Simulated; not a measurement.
# BH₃STe: an energy map over angle B1–Te2–S3 and dihedral B1–Te2–S3–H6, part 2 of 2

A grid of calculations on BH₃STe, SMILES B[Te]S, to see where the energy is lowest and how it rises around there.

RKS PBE0-D4/def2-TZVP. Earlier steps stand in the parts before.

## 3. Plan of the scan

- angle B1–Te2–S3: 15 values from 75.6 to 125.6 °
- dihedral B1–Te2–S3–H6: 15 values from −180 to 156 °, periodic

Nothing else is relaxed (all other coordinates rigid). Energies count from the relaxed molecule at the same level. Points are written as (first, second).

Of the runs on the grid, 3 are shown in the steps below; the others differ only in the two coordinates.

## 4. Point (114.9°, −36°)

input.yaml reads:

```yaml
crystal:
  periodic: [false, false, false]
  atoms:
    - { symbol: B, position_ang: [-1.404934, 0.340394, -0.79182] }
    - { symbol: Te, position_ang: [-0.720202, -0.657919, 0.917386] }
    - { symbol: S, position_ang: [1.655163, -0.988479, 1.011014] }
    - { symbol: H, position_ang: [-2.587317, 0.482309, -0.867861] }
    - { symbol: H, position_ang: [-0.63582, 0.718734, -1.61577] }
    - { symbol: H, position_ang: [1.807854, -1.195608, -0.307336] }
basis:
  gaussian: { orbitals: def2-TZVP }
hamiltonian:
  xc: pbe0
  dispersion: d4
output:
  forces: true
```

On the command line:

```sh
$ dft run input.yaml --threads 1 --pin off --max-ram 2560MiB --backend cpu --events-out ev --progress --plain --runs-dir out
```

Standard output:

```text
Warning: RAYON_NUM_THREADS=1 ignored (pool sized by the plan → 1); use --threads N
Engine: dft, x86_64-unknown-linux-gnu
Functional definition: PBE0
  parameter a = 0.25
  parameter kappa = 0.804
  parameter beta = 0.06672455060314922
  exchange = (1 - a)*pbe_x(kappa = kappa, mu = beta*pi^2/3) + a*exact_x
  correlation = pbe_c(beta = beta)
1010 factors; their error is unknown
mean field evaluation 1: about -18845.6033 eV, gradient 3.6e1 eV
mean field evaluation 2: about -18841.5151 eV, gradient 5.1e1 eV
mean field evaluation 4: about -18849.7921 eV, gradient 3.1e0 eV
mean field evaluation 8: about -18849.9779 eV, gradient 5.1e-1 eV
mean field evaluation 16: about -18849.9782 eV, gradient 5.8e-5 eV
mean field -18849.97817427 eV, -692.7239209304 hartree, gradient 2.1e-5 eV, S^2 0.000000; 0 other end points of the search recorded, 0 dependent functions left out
the calculation of the forces begins
reference -18849.97820323 eV, -692.7239219944 hartree; 24, 24 occupied and 112, 112 virtual orbitals, 1010 factors
Total energy: -18850.09779816 eV, -692.7283170273 hartree
Atom 0 at    -1.404934     0.340394    -0.791820 Å, force     0.704014     0.076980    -0.029789 eV/Å
Atom 1 at    -0.720202    -0.657919     0.917386 Å, force    -0.748009    -0.183680     0.369648 eV/Å
Atom 2 at     1.655163    -0.988479     1.011014 Å, force     0.005674     0.255301    -0.383089 eV/Å
Atom 3 at    -2.587317     0.482309    -0.867861 Å, force     0.022906    -0.102667     0.153894 eV/Å
Atom 4 at    -0.635820     0.718734    -1.615770 Å, force    -0.059399     0.009911    -0.111249 eV/Å
Atom 5 at     1.807854    -1.195608    -0.307336 Å, force     0.074814    -0.055845     0.000585 eV/Å
Dipole moment:    -0.036856    -0.038600    -0.123547 e Å
```

Wall time 2 s (1 thread of AMD EPYC 9R45 (Zen 5), shared host); peak memory 0.27 GiB.

That is 4.0 kcal/mol from the zero.

## 5. The run at (100.6°, 108°)

input.yaml reads:

```yaml
crystal:
  periodic: [false, false, false]
  atoms:
    - { symbol: B, position_ang: [-0.897745, 0.345368, -0.912577] }
    - { symbol: Te, position_ang: [-0.720202, -0.657919, 0.917386] }
    - { symbol: S, position_ang: [1.655163, -0.988479, 1.011014] }
    - { symbol: H, position_ang: [-2.010651, 0.617418, -1.246315] }
    - { symbol: H, position_ang: [0.069927, 0.602209, -1.553838] }
    - { symbol: H, position_ang: [1.872667, -0.082425, 1.978497] }
basis:
  gaussian: { orbitals: def2-TZVP }
hamiltonian:
  xc: pbe0
  dispersion: d4
output:
  forces: true
```

On the command line:

```sh
$ dft run input.yaml --threads 1 --pin off --max-ram 2560MiB --backend cpu --events-out ev --progress --plain --runs-dir out
```

Standard output:

```text
Warning: RAYON_NUM_THREADS=1 ignored (pool sized by the plan → 1); use --threads N
[... 7 set-up lines as earlier in the session ...]
1010 factors; their error is unknown
mean field evaluation 1: about -18845.8364 eV, gradient 3.6e1 eV
mean field evaluation 2: about -18842.2615 eV, gradient 5.0e1 eV
mean field evaluation 4: about -18849.9763 eV, gradient 1.7e0 eV
mean field evaluation 8: about -18849.9814 eV, gradient 5.0e-2 eV
mean field evaluation 16: about -18850.1474 eV, gradient 5.6e-4 eV
mean field -18850.14736052 eV, -692.7301384103 hartree, gradient 1.7e-5 eV, S^2 0.000000; 0 other end points of the search recorded, 0 dependent functions left out
the calculation of the forces begins
reference -18850.14738968 eV, -692.7301394820 hartree; 24, 24 occupied and 112, 112 virtual orbitals, 1010 factors
Total energy: -18850.27019723 eV, -692.7346525763 hartree
Atom 0 at    -0.897745     0.345368    -0.912577 Å, force     0.025070     0.028619     0.032486 eV/Å
Atom 1 at    -0.720202    -0.657919     0.917386 Å, force    -0.019095     0.002019    -0.010205 eV/Å
Atom 2 at     1.655163    -0.988479     1.011014 Å, force     0.005502    -0.022923    -0.004285 eV/Å
Atom 3 at    -2.010651     0.617418    -1.246315 Å, force    -0.002110    -0.023129    -0.003202 eV/Å
Atom 4 at     0.069927     0.602209    -1.553838 Å, force    -0.000629    -0.002520    -0.000922 eV/Å
Atom 5 at     1.872667    -0.082425     1.978497 Å, force    -0.008738     0.017933    -0.013873 eV/Å
Dipole moment:    -0.103883     0.120451     0.159434 e Å
```

Wall time 2 s (1 thread of AMD EPYC 9R45 (Zen 5), shared host); peak memory 0.27 GiB.

Energy on the map's scale: 0.06 kcal/mol.

## 6. Grid point (107.7°, −60°)

input.yaml reads:

```yaml
crystal:
  periodic: [false, false, false]
  atoms:
    - { symbol: B, position_ang: [-1.152941, 0.350742, -0.86649] }
    - { symbol: Te, position_ang: [-0.720202, -0.657919, 0.917386] }
    - { symbol: S, position_ang: [1.655163, -0.988479, 1.011014] }
    - { symbol: H, position_ang: [-2.309308, 0.560034, -1.073764] }
    - { symbol: H, position_ang: [-0.277065, 0.670234, -1.604283] }
    - { symbol: H, position_ang: [1.728484, -1.712349, -0.1181] }
basis:
  gaussian: { orbitals: def2-TZVP }
hamiltonian:
  xc: pbe0
  dispersion: d4
output:
  forces: true
```

On the command line:

```sh
$ dft run input.yaml --threads 1 --pin off --max-ram 2560MiB --backend cpu --events-out ev --progress --plain --runs-dir out
```

Standard output:

```text
Warning: RAYON_NUM_THREADS=1 ignored (pool sized by the plan → 1); use --threads N
[... 7 set-up lines as earlier in the session ...]
1010 factors; their error is unknown
mean field evaluation 1: about -18845.8368 eV, gradient 3.5e1 eV
mean field evaluation 2: about -18842.2861 eV, gradient 5.0e1 eV
mean field evaluation 4: about -18849.9188 eV, gradient 2.4e0 eV
mean field evaluation 8: about -18849.9292 eV, gradient 6.9e-2 eV
mean field evaluation 16: about -18850.0956 eV, gradient 3.6e-4 eV
mean field -18850.09558330 eV, -692.7282356325 hartree, gradient 1.8e-5 eV, S^2 0.000000; 0 other end points of the search recorded, 0 dependent functions left out
the calculation of the forces begins
reference -18850.09561216 eV, -692.7282366933 hartree; 24, 24 occupied and 112, 112 virtual orbitals, 1010 factors
Total energy: -18850.21716157 eV, -692.7327035516 hartree
Atom 0 at    -1.152941     0.350742    -0.866490 Å, force     0.353948     0.048891     0.046229 eV/Å
Atom 1 at    -0.720202    -0.657919     0.917386 Å, force    -0.354688    -0.109217     0.141233 eV/Å
Atom 2 at     1.655163    -0.988479     1.011014 Å, force     0.009417     0.150396    -0.214736 eV/Å
Atom 3 at    -2.309308     0.560034    -1.073764 Å, force     0.002207    -0.046707     0.066230 eV/Å
Atom 4 at    -0.277065     0.670234    -1.604283 Å, force    -0.024977    -0.002207    -0.071900 eV/Å
Atom 5 at     1.728484    -1.712349    -0.118100 Å, force     0.014094    -0.041156     0.032944 eV/Å
Dipole moment:    -0.091135    -0.094793    -0.104662 e Å
```

Run time: 2.1 s. Hardware: 1 thread of AMD EPYC 9R45 (Zen 5), shared host; peak memory 0.27 GiB.

That is 1.3 kcal/mol from the zero.

## 7. All points together

225 points were computed. Energies in kcal/mol, from the relaxed molecule at the same level:

```csv
"dihedral B1–Te2–S3–H6 (°) ↓, angle B1–Te2–S3 (°) →",75.6,79.2,82.7,86.3,89.9,93.5,97.0,100.6,104.2,107.7,111.3,114.9,118.5,122.0,125.6
156,12.5,8.6,5.8,3.7,2.3,1.5,1.1,1.2,1.6,2.4,3.6,5.1,6.9,9.0,11.4
132,14.4,9.7,6.3,3.9,2.2,1.1,0.6,0.6,0.9,1.6,2.7,4.2,6.0,8.0,10.4
108,16.0,10.7,6.9,4.1,2.2,0.9,0.2,0.1,0.3,1.0,2.0,3.4,5.1,7.1,9.4
84,16.8,11.3,7.4,4.5,2.5,1.1,0.4,0.1,0.3,0.8,1.8,3.1,4.8,6.7,9.0
60,17.9,12.3,8.4,5.4,3.3,1.9,1.0,0.7,0.8,1.3,2.2,3.5,5.0,6.9,9.1
36,21.0,14.5,9.9,6.6,4.3,2.7,1.9,1.5,1.5,2.0,2.9,4.1,5.6,7.4,9.6
12,25.4,17.0,11.4,7.5,4.9,3.2,2.3,1.9,2.0,2.4,3.3,4.5,6.0,7.8,10.0
−12,25.2,16.9,11.4,7.5,4.9,3.2,2.3,1.9,1.9,2.4,3.3,4.5,6.0,7.8,10.0
−36,20.8,14.3,9.8,6.5,4.2,2.7,1.8,1.4,1.5,2.0,2.8,4.0,5.6,7.4,9.6
−60,17.7,12.2,8.2,5.3,3.2,1.8,1.0,0.7,0.8,1.3,2.2,3.4,5.0,6.9,9.1
−84,16.8,11.3,7.4,4.5,2.5,1.1,0.4,0.1,0.3,0.9,1.8,3.1,4.8,6.7,9.0
−108,16.0,10.7,7.0,4.2,2.2,1.0,0.3,0.1,0.4,1.0,2.1,3.4,5.2,7.1,9.5
−132,14.4,9.8,6.4,4.0,2.3,1.3,0.7,0.7,1.0,1.8,2.9,4.3,6.1,8.1,10.5
−156,12.5,8.6,5.9,3.8,2.4,1.6,1.2,1.3,1.7,2.5,3.7,5.2,7.0,9.0,11.4
−180,11.6,8.1,5.6,3.7,2.4,1.7,1.4,1.5,2.0,2.8,4.0,5.5,7.3,9.4,11.8
```

On the same grid, dipole moment (D):

```tsv
dihedral B1–Te2–S3–H6 (°) ↓, angle B1–Te2–S3 (°) →	75.6	79.2	82.7	86.3	89.9	93.5	97.0	100.6	104.2	107.7	111.3	114.9	118.5	122.0	125.6
156	1.40	1.41	1.40	1.38	1.36	1.33	1.29	1.25	1.21	1.17	1.12	1.07	1.02	0.97	0.92
132	1.38	1.36	1.34	1.32	1.28	1.25	1.21	1.17	1.13	1.09	1.05	1.00	0.96	0.92	0.88
108	1.30	1.28	1.25	1.22	1.19	1.15	1.12	1.08	1.05	1.01	0.98	0.95	0.92	0.89	0.87
84	1.21	1.19	1.16	1.13	1.09	1.06	1.02	0.99	0.96	0.93	0.91	0.89	0.87	0.87	0.86
60	1.14	1.11	1.08	1.04	0.99	0.95	0.91	0.87	0.84	0.81	0.80	0.79	0.79	0.80	0.82
36	1.14	1.10	1.04	0.98	0.91	0.84	0.78	0.73	0.69	0.66	0.65	0.65	0.67	0.71	0.75
12	1.29	1.19	1.09	0.99	0.89	0.80	0.71	0.63	0.57	0.53	0.52	0.53	0.57	0.63	0.70
−12	1.28	1.18	1.09	0.99	0.89	0.79	0.71	0.63	0.57	0.53	0.52	0.53	0.57	0.62	0.69
−36	1.13	1.09	1.03	0.97	0.90	0.84	0.78	0.72	0.68	0.65	0.64	0.65	0.67	0.70	0.75
−60	1.13	1.10	1.07	1.03	0.98	0.94	0.90	0.86	0.83	0.81	0.79	0.78	0.79	0.80	0.81
−84	1.20	1.18	1.15	1.12	1.09	1.05	1.02	0.98	0.95	0.92	0.90	0.88	0.87	0.86	0.85
−108	1.29	1.27	1.25	1.22	1.18	1.15	1.11	1.08	1.04	1.01	0.97	0.94	0.91	0.89	0.86
−132	1.36	1.35	1.33	1.31	1.28	1.24	1.21	1.17	1.12	1.08	1.04	1.00	0.96	0.91	0.87
−156	1.39	1.40	1.39	1.38	1.35	1.32	1.29	1.25	1.21	1.16	1.11	1.07	1.01	0.96	0.91
−180	1.40	1.41	1.42	1.40	1.38	1.36	1.32	1.29	1.24	1.20	1.15	1.10	1.05	0.99	0.94
```

Energy (kcal/mol) at eleven even steps along the easiest path on the interpolated surface, from (100.6°, 108°): 0.0, 0.1, 0.4, 0.9, 1.2, 1.4, 1.3, 1.1, 0.6, 0.3, 0.1.

## 8. What came out

The summary covers parts 1 to 2.

| quantity | value |
| --- | --- |
| lowest point | (100.6°, 108°), 0.06 kcal/mol |
| highest computed point | (75.6°, 12°), 25.3 kcal/mol above the lowest |
| dipole moment (D) | 0.52 at (111.3°, −12°) to 1.42 at (82.7°, −180°); 1.08 at the lowest point |
| time for the whole task | 8.4 min on 1 thread, shared host |

What this shows: The lowest computed point is at (100.6°, 108°), 0.06 kcal/mol from the relaxed molecule at the same level; the map holds 2 wells of about this depth. No other kind of well shows on this grid. The highest computed point, (75.6°, 12°), lies 25.3 kcal/mol above the lowest. On the interpolated surface the easiest way out of the lowest well to the well at (100.6°, −84°) passes a barrier of about 1.4 kcal/mol. Round the minimum the valley is somewhat tilted: raising angle B1–Te2–S3 shifts the best value of dihedral B1–Te2–S3–H6 downwards (coupling k₁₂/√(k₁₁k₂₂) about 0.2).
